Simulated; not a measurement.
# CH5InSe: comparison of dispersion corrections from a Python script

A script is to give a comparison of dispersion corrections; the system is CH5InSe. SMILES: [CH3][InH][SeH].

Program: an electronic-structure code through its Python package. The levels of theory stand in the script. These are calculated values, not measurements.

**1. The system**

Bond lengths: C1–In2 2.225 Å, In2–Se3 2.529 Å, C1–H4 1.087 Å, C1–H5 1.089 Å, C1–H6 1.089 Å, In2–H7 1.743 Å, Se3–H8 1.442 Å. Angles: C1–In2–Se3 116.8°, C1–In2–H7 127.5°, Se3–In2–H7 115.7°, In2–C1–H4 111.5°, In2–C1–H5 107.7°, In2–C1–H6 108.5°, H4–C1–H5 110.0°, H4–C1–H6 109.9°, H5–C1–H6 109.3°, In2–Se3–H8 89.6°.

The script holds or builds the structure itself.

**2. Script**

disp_ch5inse.py reads:

```python
'''Size of D3 and D4 in CH5InSe.'''

import warnings

import dft as az

BASIS = 'def2-SVP'

GEOMETRY = '''
C    -1.32252   -0.01899   -0.05771
In    0.72760    0.76843    0.30069
Se    2.65201   -0.79483   -0.19721
H    -2.06561    0.77327   -0.01833
H    -1.33051   -0.48857   -1.04069
H    -1.54113   -0.76971    0.70090
H     1.17060    2.34803    0.89001
H     1.70956   -1.81763   -0.57767
'''

warnings.simplefilter('ignore', az.DeckWarning)

mol = az.Crystal.molecule()
for line in GEOMETRY.strip().splitlines():
    symbol, *xyz = line.split()
    mol = mol.atom(symbol, [float(v) for v in xyz])

calculation = mol.calculation().basis(gaussian=BASIS)
for name in ['r2scan', 'b3lyp']:
    for correction in ('d3bj', 'd4'):
        report = calculation.functional(name, dispersion=correction).run(threads=1).report
        print(f'{name:8s} {correction:5s} total {report["free_energy_ev"]:.5f} eV, of which dispersion {1000 * report["dispersion"]["energy"]["ev"]:.2f} meV')
```

**3. Launch**

Launch:

```bash
> python disp_ch5inse.py
```

Output:

```text
r2scan   d3bj  total -71634.79060 eV, of which dispersion -42.65 meV
r2scan   d4    total -71634.78228 eV, of which dispersion -34.34 meV
b3lyp    d3bj  total -71636.87999 eV, of which dispersion -285.27 meV
b3lyp    d4    total -71636.83225 eV, of which dispersion -237.53 meV
```

It took 20 s on 1 thread of Arm Neoverse V1, shared host; peak memory 0.29 GiB.

**4. What each run gave**

The 4 runs, in the order started:

| run | functional | dispersion | energy (eV) | SCF cycles | CPU time (s) |
| --- | --- | --- | --- | --- | --- |
| 1 | r2scan | d3bj | -71634.7906 | 18 | 6 |
| 2 | r2scan | d4 | -71634.7823 | 18 | 6 |
| 3 | b3lyp | d3bj | -71636.8800 | 16 | 4 |
| 4 | b3lyp | d4 | -71636.8323 | 16 | 4 |

Totals under unlike functionals or potentials can't be compared directly.

**5. Results**

```
         quantity                  value
dispersion energy  -285.27 to -34.34 meV
    runs compared                      4
```

What this shows: The dispersion term depends on the functional it is damped for, so it isn't a property of the molecule alone. All 4 runs converged (16 to 18 cycles). Caveats:
- The geometry is a force-field or estimated start, not a minimum of this method, and the basis set is short of its limit. D4 holds the three-body term, and d3bj doesn't.
- def2 sets replace the cores of elements past krypton by effective core potentials.
- b3lyp holds the VWN-RPA fit, as in Gaussian; the form of ORCA and Turbomole is b3lyp5.
- A dispersion term here runs with damping parameters fitted for another variant or functional.
- The script silences the warnings on its input, which a real study should read.
